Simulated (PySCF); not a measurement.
# C₅H₉F₃GeO: NMR shifts

Wanted: the NMR shifts of C₅H₉F₃GeO (`[CH3][Ge@H]([O]C1CC1)[C](F)(F)F`), by calculation.

The runs use PySCF 2.14.0, with density-fitted response routines of our own; the level of theory stands in each step. All values are computed, except where a source is named. Atoms are numbered from 0 throughout.

### 1 The starting structure

19 atoms, charge 0, multiplicity 1; geometry from: GFN2-xTB.

Bonds of the start (Å): C0–Ge1 1.96, Ge1–O2 1.75, O2–C3 1.39, C3–C4 1.49, C4–C5 1.50, Ge1–C6 2.04, C6–F7 1.34, C6–F8 1.35, C6–F9 1.35, C5–C3 1.50, C0–H10 1.09, C0–H11 1.09, C0–H12 1.09, Ge1–H13 1.52, C3–H14 1.08, C4–H15 1.08, C4–H16 1.08, C5–H17 1.08, C5–H18 1.08.

### 2 NMR shieldings: PBE0/pcSseg-1

The job: settings as JSON, then the geometry in Å.

```
{"job": {"kind": "nmr", "xc": "PBE0", "basis": "pcSseg-1"}, "charge": 0, "multiplicity": 1}
C     -2.241037    -1.678869     0.263567
Ge    -0.786025    -0.639524    -0.550772
O      0.067171     0.010054     0.827417
C      1.335623     0.573143     0.948490
C      2.095913     1.096227    -0.225946
C      2.547327    -0.158882     0.465617
C     -1.618355     0.926246    -1.565084
F     -2.418279     1.665751    -0.777485
F     -2.388095     0.490628    -2.583281
F     -0.723561     1.770490    -2.110445
H     -2.697529    -1.076775     1.046194
H     -1.864362    -2.592775     0.712019
H     -2.994868    -1.931906    -0.476111
H      0.144131    -1.319791    -1.547889
H      1.395429     1.113466     1.886718
H      2.675785     1.997626    -0.103128
H      1.636757     0.998072    -1.200563
H      3.443336    -0.132506     1.065652
H      2.380835    -1.101423    -0.036941
```

Method: GIAO PBE0/pcSseg-1 NMR shielding, non-relativistic, gas phase.

Run with:

```bash
OMP_NUM_THREADS=1 python probes_run.py task.json out
```

The driver reads the jobs from task.json and runs them one after another.

What it wrote:

```text
coarse grid: 76648 points
cycle   1  E = -2646.3042576733  dE =  7.945e-01  |g| = 1.387e+00  |ddm| = 3.954e+00
cycle   2  E = -2645.8727021748  dE =  4.316e-01  |g| = 2.086e+00  |ddm| = 2.090e+00
cycle   3  E = -2646.5463384385  dE = -6.736e-01  |g| = 2.913e-01  |ddm| = 1.584e+00
cycle   4  E = -2646.5596492634  dE = -1.331e-02  |g| = 1.146e-01  |ddm| = 2.962e-01
cycle   5  E = -2646.5618283124  dE = -2.179e-03  |g| = 2.596e-02  |ddm| = 1.011e-01
cycle   6  E = -2646.5619339947  dE = -1.057e-04  |g| = 7.266e-03  |ddm| = 1.860e-02
cycle   7  E = -2646.5619410841  dE = -7.089e-06  |g| = 9.906e-04  |ddm| = 4.958e-03
final grid: 163448 points
cycle   8  E = -2646.5619785349  dE = -7.202e-08  |g| = 1.083e-03  |ddm| = 2.764e-03
cycle   9  E = -2646.5619783941  dE =  1.408e-07  |g| = 1.417e-03  |ddm| = 2.254e-03
cycle  10  E = -2646.5619787883  dE = -3.941e-07  |g| = 1.775e-04  |ddm| = 1.188e-03
cycle  11  E = -2646.5619787938  dE = -5.563e-09  |g| = 4.978e-05  |ddm| = 1.610e-04
cycle  12  E = -2646.5619787942  dE = -3.729e-10  |g| = 4.694e-06  |ddm| = 3.804e-05
converged SCF energy = -2646.5619787942

GIAO shielding tensors (ppm)
atom      isotropic    diamagn.    paramagn.     s11        s22        s33       span
  0 C      189.095     251.317     -62.222    179.325    189.497    198.465     19.140
  1 Ge    1364.735    2757.500   -1392.765   1243.123   1398.967   1452.114    208.991
  2 O      293.961     404.645    -110.684    262.323    299.905    319.656     57.332
  3 C      132.634     237.273    -104.639     82.669    105.298    209.936    127.267
  4 C      176.487     256.723     -80.236    143.881    171.476    214.104     70.223
  5 C      179.328     257.754     -78.427    150.888    172.390    214.705     63.817
  6 C       48.235     252.947    -204.712     42.069     46.004     56.633     14.564
  7 F      244.786     475.603    -230.817    148.349    253.910    332.098    183.749
  8 F      248.087     473.220    -225.133    149.663    259.444    335.154    185.491
  9 F      246.511     476.689    -230.178    155.502    248.934    335.098    179.596
 10 H       30.722      30.152       0.570     25.745     28.511     37.910     12.166
 11 H       31.104      29.572       1.532     25.692     28.097     39.522     13.830
 12 H       31.310      27.865       3.444     25.560     28.524     39.845     14.286
 13 H       26.368      29.823      -3.455     19.776     22.979     36.349     16.574
 14 H       27.833      29.949      -2.116     20.860     26.602     36.039     15.179
 15 H       31.105      30.977       0.128     25.064     26.653     41.599     16.534
 16 H       31.065      33.436      -2.370     25.424     29.621     38.151     12.727
 17 H       31.242      30.583       0.659     25.228     26.525     41.972     16.744
 18 H       31.246      32.832      -1.585     25.068     31.119     37.552     12.485
```

Run time: 34 s. Hardware: 1 thread of AMD EPYC 9R45, shared host; peak memory 1 GiB.

Shifts follow as δ = σ(reference) − σ, with reference shieldings (ppm) from runs at the same level and on the same kind of geometry: ¹H TMS 31.72, ¹³C TMS 186.9, ¹⁹F CFCl3 170.9, ¹⁷O H2O 336.1, ⁷³Ge GeMe4 1331. The references are single molecules in the gas phase, so shifts against H2O, NH3 or PH3 are not on the usual liquid scales. Atoms listed in one row are averaged.

| atoms | environment | σ (ppm) | δ (ppm) |
| --- | --- | --- | --- |
| C6 | CF3 carbon | 48.2 | 138.7 |
| C3 | three-membered-ring carbon | 132.6 | 54.3 |
| C4 | three-membered-ring carbon | 176.5 | 10.4 |
| C5 | three-membered-ring carbon | 179.3 | 7.6 |
| C0 | methyl carbon bonded to Ge | 189.1 | -2.2 |
| H13 | hydrogen on a germanium bonded to 2 C, O | 26.37 | 5.35 |
| H14 | hydrogen on a three-membered-ring carbon | 27.83 | 3.88 |
| H10, H11, H12 | hydrogen on a methyl carbon bonded to Ge | 31.05 | 0.67 |
| H16 | hydrogen on a three-membered-ring carbon | 31.07 | 0.65 |
| H15 | hydrogen on a three-membered-ring carbon | 31.11 | 0.61 |
| H17 | hydrogen on a three-membered-ring carbon | 31.24 | 0.48 |
| H18 | hydrogen on a three-membered-ring carbon | 31.25 | 0.47 |
| Ge1 | germanium bonded to 2 C, O, H | 1365 | -34 |
| O2 | oxygen bonded to C, Ge | 294.0 | 42.1 |
| F7, F8, F9 | fluorine of a CF3 group | 246.5 | -75.5 |

Charges from the same density, by scheme (e):

| atoms | Mulliken | IAO | Hirshfeld | ESP fit |
| --- | --- | --- | --- | --- |
| C0 | -0.53 | -0.68 | -0.19 | -0.69 |
| Ge1 | 0.79 | 0.96 | 0.44 | 0.63 |
| O2 | -0.72 | -0.59 | -0.24 | -0.44 |
| C3 | 0.12 | 0.08 | 0.03 | 0.08 |
| C4 | -0.27 | -0.32 | -0.10 | -0.33 |
| C5 | -0.24 | -0.32 | -0.10 | -0.29 |
| C6 | 0.53 | 0.56 | 0.17 | 0.32 |
| F7, F8, F9 | -0.27 | -0.28 | -0.11 | -0.17 |

Mayer bond orders: C0–Ge1 1.06, Ge1–O2 0.81, O2–C3 0.91, C3–C4 0.97, C4–C5 0.95, Ge1–C6 0.76, C6–F7 0.96, C6–F8 0.95, C6–F9 0.96, C5–C3 0.96.

Ring of atoms C3, C4, C5: NICS(0) -39.5, NICS(1) -8.2, NICS(1)zz -22.1 ppm.

The two faces differ (NICS(1)zz -19.1 and -25.1 ppm).

In rings of three or four atoms NICS is ruled by the nearby σ bonds, so it says little on aromaticity.

### 3 Outcome

| quantity | value |
| --- | --- |
| ¹³C shifts against TMS (PBE0/pcSseg-1) | 138.7, 54.3, 10.4, 7.6, -2.2 ppm |
| ¹H shifts against TMS (PBE0/pcSseg-1) | 5.35, 3.88, 0.67, 0.65, 0.61, 0.48, 0.47 ppm |
| ⁷³Ge shifts against GeMe4 (PBE0/pcSseg-1) | -34 ppm |
| ¹⁷O shifts against H2O (PBE0/pcSseg-1) | 42.1 ppm |
| ¹⁹F shifts against CFCl3 (PBE0/pcSseg-1) | -75.5 ppm |

At PBE0/pcSseg-1: The widest tensor belongs to Ge1: span 209 ppm, with a paramagnetic part of -1393 ppm. Spin-orbit coupling is left out, which matters for shieldings and couplings at and beside the heavy atoms.
